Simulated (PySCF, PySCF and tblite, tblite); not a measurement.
# CH6O2Se2Si: a path driven as rotation about a bond, and NMR exchange

How fast is rotation about a bond in CH6O2Se2Si (`C[Se][Se][SiH](O)O`), and when do the exchanging lines merge?

Programs: PySCF 2.14.0 with density-fitted response routines of our own, and tblite 0.8.0. All values are computed, except where a source is named. Atoms count from 0 throughout.

## 1. The starting structure

12 atoms, charge 0, multiplicity 1; geometry from: force field or distance geometry start.

Bonds of the start (Å): C0–H6 1.11, C0–H7 1.11, C0–H8 1.11, C0–Se1 1.93, O4–H10 0.98, O5–H11 0.99, Se1–Se2 2.37, Se2–Si3 2.28, Si3–H9 1.47, Si3–O4 1.70, Si3–O5 1.72.

## 2. GFN2-xTB relaxation, start minimum

The job: settings as JSON, then the geometry in Å.

```
{"job": {"xc": "GFN2-xTB", "basis": "xTB", "kind": "relax"}, "charge": 0, "multiplicity": 1}
C     -2.478200    -0.074700     0.380200
Se    -1.258900    -1.569600     0.460700
Se    -0.260300    -0.971200    -1.609200
Si     1.319400     0.277200    -0.549200
O      2.341000     1.010600    -1.694900
O      2.248700    -0.750300     0.474700
H     -3.140600    -0.079200     1.272700
H     -3.107300    -0.151000    -0.526400
H     -1.914000     0.877500     0.356800
H      0.665900     1.306800     0.276900
H      2.963300     1.563700    -1.170000
H      2.622100    -1.440500    -0.128600
```

Run with:

```
> OMP_NUM_THREADS=1 python ens_run.py task.json out
```

The driver reads the study from task.json and runs its stages one after another.

What it wrote:

```text
step      E/eV     max force
  0    -586.11892    2.613
  1    -586.34625    1.626
  2    -586.44162    1.090
  3    -586.46155    0.456
  4    -586.48169    0.368
  5    -586.49236    0.403
  6    -586.50988    0.453
  7    -586.52625    0.489
  8    -586.54685    0.447
  9    -586.56137    0.399
 10    -586.57198    0.341
 11    -586.58188    0.401
 12    -586.59205    0.394
 13    -586.60261    0.393
 14    -586.61085    0.256
 15    -586.61482    0.200
 16    -586.61823    0.241
 17    -586.62377    0.373
 18    -586.63065    0.381
 19    -586.63580    0.225
 20    -586.63832    0.130
 21    -586.63980    0.108
 22    -586.64088    0.134
 23    -586.64188    0.114
 24    -586.64287    0.120
 25    -586.64380    0.109
 26    -586.64476    0.124
 27    -586.64595    0.098
 28    -586.64705    0.121
 29    -586.64804    0.116
 30    -586.64903    0.104
 31    -586.64976    0.080
 32    -586.65012    0.057
 33    -586.65030    0.048
 34    -586.65050    0.050
 35    -586.65074    0.060
 36    -586.65094    0.042
 37    -586.65108    0.036
 38    -586.65121    0.042
 39    -586.65144    0.056
 40    -586.65182    0.083
 41    -586.65239    0.091
 42    -586.65310    0.084
 43    -586.65390    0.079
 44    -586.65485    0.106
 45    -586.65152    0.635
 46    -586.65661    0.113
 47    -586.65766    0.102
 48    -586.64926    0.970
 49    -586.66085    0.097
 50    -586.66193    0.070
 51    -586.65927    0.691
 52    -586.66373    0.084
 53    -586.66455    0.118
 54    -586.66501    0.561
 55    -586.66719    0.199
 56    -586.66842    0.178
 57    -586.67358    0.465
 58    -586.67583    0.082
 59    -586.67741    0.112
 60    -586.67913    0.349
 61    -586.68079    0.166
 62    -586.68296    0.116
 63    -586.68620    0.165
 64    -586.68923    0.178
 65    -586.69188    0.135
 66    -586.69395    0.268
 67    -586.69403    0.207
 68    -586.69598    0.133
 69    -586.69659    0.140
 70    -586.69730    0.110
 71    -586.69793    0.039
 72    -586.69825    0.040
 73    -586.69846    0.052
 74    -586.69864    0.039
 75    -586.69893    0.056
 76    -586.69937    0.072
 77    -586.69964    0.051
 78    -586.69973    0.035
 79    -586.69980    0.027
 80    -586.69990    0.029
 81    -586.70003    0.032
 82    -586.70017    0.039
 83    -586.70033    0.046
 84    -586.70047    0.043
 85    -586.70059    0.029
 86    -586.70070    0.024
 87    -586.70080    0.024
 88    -586.70090    0.026
 89    -586.70099    0.027
 90    -586.70104    0.022
 91    -586.70108    0.013
 92    -586.70112    0.014
 93    -586.70116    0.015
 94    -586.70120    0.020
 95    -586.70125    0.024
 96    -586.70131    0.038
 97    -586.70140    0.050
 98    -586.70153    0.053
 99    -586.70173    0.058
100    -586.70196    0.065
101    -586.70223    0.031
102    -586.70237    0.042
103    -586.70249    0.025
104    -586.70258    0.055
105    -586.70270    0.029
106    -586.70280    0.037
107    -586.70290    0.023
108    -586.70297    0.051
109    -586.70308    0.021
110    -586.70320    0.028
111    -586.70331    0.031
112    -586.70343    0.064
113    -586.70351    0.028
114    -586.70363    0.064
115    -586.70375    0.047
116    -586.70386    0.056
117    -586.70402    0.049
118    -586.70420    0.094
119    -586.70445    0.045
120    -586.70425    0.275
121    -586.70494    0.064
122    -586.70529    0.055
123    -586.68746    1.280
124    -586.70583    0.048
125    -586.70612    0.050
126    -586.69342    1.055
127    -586.70654    0.056
128    -586.70692    0.050
129    -586.68134    1.279
130    -586.70716    0.037
131    -586.70707    0.066
132    -586.70713    0.038
133    -586.70711    0.041
134    -586.70729    0.043
135    -586.70758    0.068
136    -586.70860    0.329
137    -586.70896    0.049
138    -586.70976    0.062
139    -586.70451    0.732
140    -586.71041    0.077
141    -586.71077    0.096
142    -586.71113    0.356
143    -586.71186    0.150
144    -586.71223    0.142
145    -586.71384    0.260
146    -586.71456    0.087
147    -586.71513    0.107
148    -586.71566    0.176
149    -586.71630    0.087
150    -586.71687    0.088
151    -586.71723    0.084
152    -586.71749    0.056
153    -586.71778    0.041
154    -586.71812    0.038
155    -586.71827    0.041
156    -586.71852    0.053
157    -586.71885    0.056
158    -586.71898    0.029
159    -586.71910    0.034
160    -586.71919    0.052
161    -586.71934    0.047
162    -586.71961    0.044
163    -586.71981    0.038
164    -586.72001    0.033
165    -586.72022    0.038
166    -586.72048    0.038
167    -586.72078    0.043
168    -586.72109    0.047
169    -586.72135    0.043
170    -586.72163    0.050
171    -586.72194    0.066
172    -586.72229    0.070
173    -586.72261    0.066
174    -586.72286    0.042
175    -586.72306    0.049
176    -586.72321    0.067
177    -586.72335    0.030
178    -586.72347    0.028
179    -586.72361    0.027
180    -586.72366    0.025
181    -586.72375    0.016
182    -586.72382    0.017
183    -586.72386    0.015
184    -586.72389    0.013
185    -586.72391    0.012
186    -586.72393    0.011
187    -586.72394    0.009
188    -586.72395    0.006
189    -586.72395    0.005
190    -586.72396    0.004
191    -586.72396    0.005
192    -586.72397    0.004
193    -586.72397    0.003
194    -586.72397    0.003
195    -586.72397    0.004
196    -586.72397    0.003
197    -586.72397    0.003
198    -586.72397    0.003
199    -586.72398    0.005
200    -586.72398    0.005
201    -586.72398    0.005
202    -586.72399    0.007
203    -586.72399    0.007
204    -586.72400    0.008
205    -586.72401    0.010
206    -586.72403    0.011
207    -586.72404    0.009
208    -586.72405    0.012
209    -586.72406    0.012
210    -586.72408    0.012
211    -586.72409    0.010
212    -586.72409    0.007
213    -586.72410    0.004
214    -586.72410    0.003
215    -586.72410    0.002
```

The energy fell by 0.605 eV, and the atoms moved 0.69 Å (root mean square).

## 3. Relaxed scan, rotation

The job: settings as JSON, then the geometry in Å.

```
{"job": {"xc": "GFN2-xTB", "basis": "xTB", "coordinate": [["t", [0, 1, 2, 3], 1.0]], "kind": "drive"}, "charge": 0, "multiplicity": 1}
C     -2.525841    -0.301194     0.462038
Se    -1.195121    -1.613213    -0.142125
Se    -0.156573    -0.382608    -1.805985
Si     1.519236     0.598520    -0.522916
O      2.614539     1.264678    -1.487770
O      2.204845    -0.555346     0.376073
H     -3.156084    -0.799911     1.192530
H     -3.117506     0.017123    -0.391576
H     -2.022196     0.548380     0.915974
H      0.998078     1.715004     0.240251
H      3.148053     0.749534    -2.088542
H      1.689767    -1.241652     0.795666
```

What it wrote:

```text
point  coordinate     E/eV
  0    105.500     -586.71622
  1    120.500     -586.70024
  2    135.500     -586.68321
  3    150.500     -586.66956
  4    165.600     -586.66175
  5    180.600     -586.65998
  6    195.700     -586.66058
  7    210.700     -586.66538
  8    225.800     -586.67642
  9    240.800     -586.69196
 10    255.700     -586.70554
 11    270.600     -586.70716
```

The highest point is number 5, 1.3 kcal/mol above the first.

## 4. Nudged elastic band, leg 1

The job, as its differences from that of step 3:

```diff
@@ -1,2 +1,2 @@
-{"job": {"xc": "GFN2-xTB", "basis": "xTB", "coordinate": [["t", [0, 1, 2, 3], 1.0]], "kind": "drive"}, "charge": 0, "multiplicity": 1}
+{"job": {"xc": "GFN2-xTB", "basis": "xTB", "kind": "neb"}, "charge": 0, "multiplicity": 1}
 C     -2.525841    -0.301194     0.462038
```

What it wrote:

```text
image   E - E0 / eV
  0       0.0000
  1       0.0235
  2       0.0601
  3       0.0664
  4       0.0507
  5       0.0250
  6       0.0117
```

The highest point is number 3, 1.5 kcal/mol above the first.

## 5. Saddle search, leg 1

The job: settings as JSON, then the geometry in Å.

```
{"job": {"xc": "GFN2-xTB", "basis": "xTB", "kind": "saddle"}, "charge": 0, "multiplicity": 1}
C     -2.914030    -0.540854     0.561755
Se    -1.066986    -0.280638     1.146863
Se    -0.301622     0.856695    -0.759176
Si     1.952007     0.695292    -0.240296
O      2.809380     1.065765    -1.547386
O      2.268082    -0.838103     0.163430
H     -3.378563    -1.226551     1.265883
H     -2.906120    -0.967516    -0.438139
H     -3.431452     0.415543     0.564285
H      2.333352     1.682952     0.748383
H      2.901529     0.445032    -2.266236
H      1.734421    -1.307618     0.800634
```

What it wrote:

```text
step      E/eV     max force
  0    -586.65774   0.0415
  1    -586.66010   0.2730
  2    -586.65950   0.0331
  3    -586.66113   0.0821
  4    -586.65989   0.0414
  5    -586.66015   0.0376
  6    -586.66097   0.0278
  7    -586.66165   0.0491
  8    -586.66203   0.0730
  9    -586.66232   0.0461
 10    -586.66241   0.0192
 11    -586.66253   0.0095
 12    -586.66254   0.0017
lowest wavenumbers (cm-1): -18.2 36.9 69.6 120.6 149.2 157.3
```

Point group C1; 1 imaginary mode, 18i cm⁻¹, carried by C0, Se1, H8, H7. Steps downhill from it reached both ends.

## 6. Shieldings, start: PBE0/pcSseg-1

The job: settings as JSON, then the geometry in Å.

```
{"job": {"kind": "nmr", "xc": "PBE0", "basis": "pcSseg-1", "pop": false}, "charge": 0, "multiplicity": 1}
C     -2.525841    -0.301194     0.462038
Se    -1.195121    -1.613213    -0.142125
Se    -0.156573    -0.382608    -1.805985
Si     1.519236     0.598520    -0.522916
O      2.614539     1.264678    -1.487770
O      2.204845    -0.555346     0.376073
H     -3.156084    -0.799911     1.192530
H     -3.117506     0.017123    -0.391576
H     -2.022196     0.548380     0.915974
H      0.998078     1.715004     0.240251
H      3.148053     0.749534    -2.088542
H      1.689767    -1.241652     0.795666
```

What it wrote:

```text
coarse grid: 51448 points
cycle   1  E = -5283.2795327158  dE = -1.313e+00  |g| = 1.336e+00  |ddm| = 3.496e+00
cycle   2  E = -5283.0497571644  dE =  2.298e-01  |g| = 1.571e+00  |ddm| = 1.689e+00
cycle   3  E = -5283.4450641625  dE = -3.953e-01  |g| = 2.970e-01  |ddm| = 1.334e+00
cycle   4  E = -5283.4607082577  dE = -1.564e-02  |g| = 4.690e-02  |ddm| = 2.324e-01
cycle   5  E = -5283.4609169046  dE = -2.086e-04  |g| = 1.815e-02  |ddm| = 5.343e-02
cycle   6  E = -5283.4609813887  dE = -6.448e-05  |g| = 4.825e-03  |ddm| = 2.350e-02
cycle   7  E = -5283.4609850530  dE = -3.664e-06  |g| = 1.038e-03  |ddm| = 5.758e-03
final grid: 103936 points
cycle   8  E = -5283.4609831598  dE =  1.127e-07  |g| = 1.302e-03  |ddm| = 2.736e-03
cycle   9  E = -5283.4609827522  dE =  4.076e-07  |g| = 1.860e-03  |ddm| = 3.413e-03
cycle  10  E = -5283.4609835875  dE = -8.353e-07  |g| = 1.728e-04  |ddm| = 1.996e-03
cycle  11  E = -5283.4609835932  dE = -5.709e-09  |g| = 1.969e-05  |ddm| = 1.724e-04
cycle  12  E = -5283.4609835933  dE = -8.640e-11  |g| = 6.480e-06  |ddm| = 2.955e-05
converged SCF energy = -5283.4609835933

GIAO shielding tensors (ppm)
atom      isotropic    diamagn.    paramagn.     s11        s22        s33       span
  0 C      162.323     248.505     -86.182    131.461    164.945    190.562     59.101
  1 Se    1669.811    2999.603   -1329.793   1207.526   1630.557   2171.350    963.824
  2 Se    1730.664    3003.021   -1272.357   1375.864   1739.859   2076.269    700.406
  3 Si     379.138     877.591    -498.452    366.487    379.892    391.036     24.548
  4 O      280.056     384.850    -104.794    257.596    283.805    298.768     41.173
  5 O      272.423     390.061    -117.639    250.022    258.303    308.943     58.921
  6 H       30.109      28.756       1.353     23.838     25.892     40.596     16.758
  7 H       29.375      29.274       0.101     23.743     27.070     37.311     13.569
  8 H       29.195      30.906      -1.711     22.831     27.937     36.817     13.987
  9 H       26.205      29.650      -3.446     21.502     24.641     32.470     10.968
 10 H       29.338      29.508      -0.169     21.617     24.177     42.221     20.605
 11 H       27.893      32.542      -4.649     16.870     27.329     39.481     22.611
```

It took 25 s on 1 thread of Intel Xeon Platinum 8488C, shared host; peak memory 0.79 GiB.

This run: HOMO -6.64 eV, LUMO -1.46 eV; dipole 1.27 D.

[end of part 1 of 2]
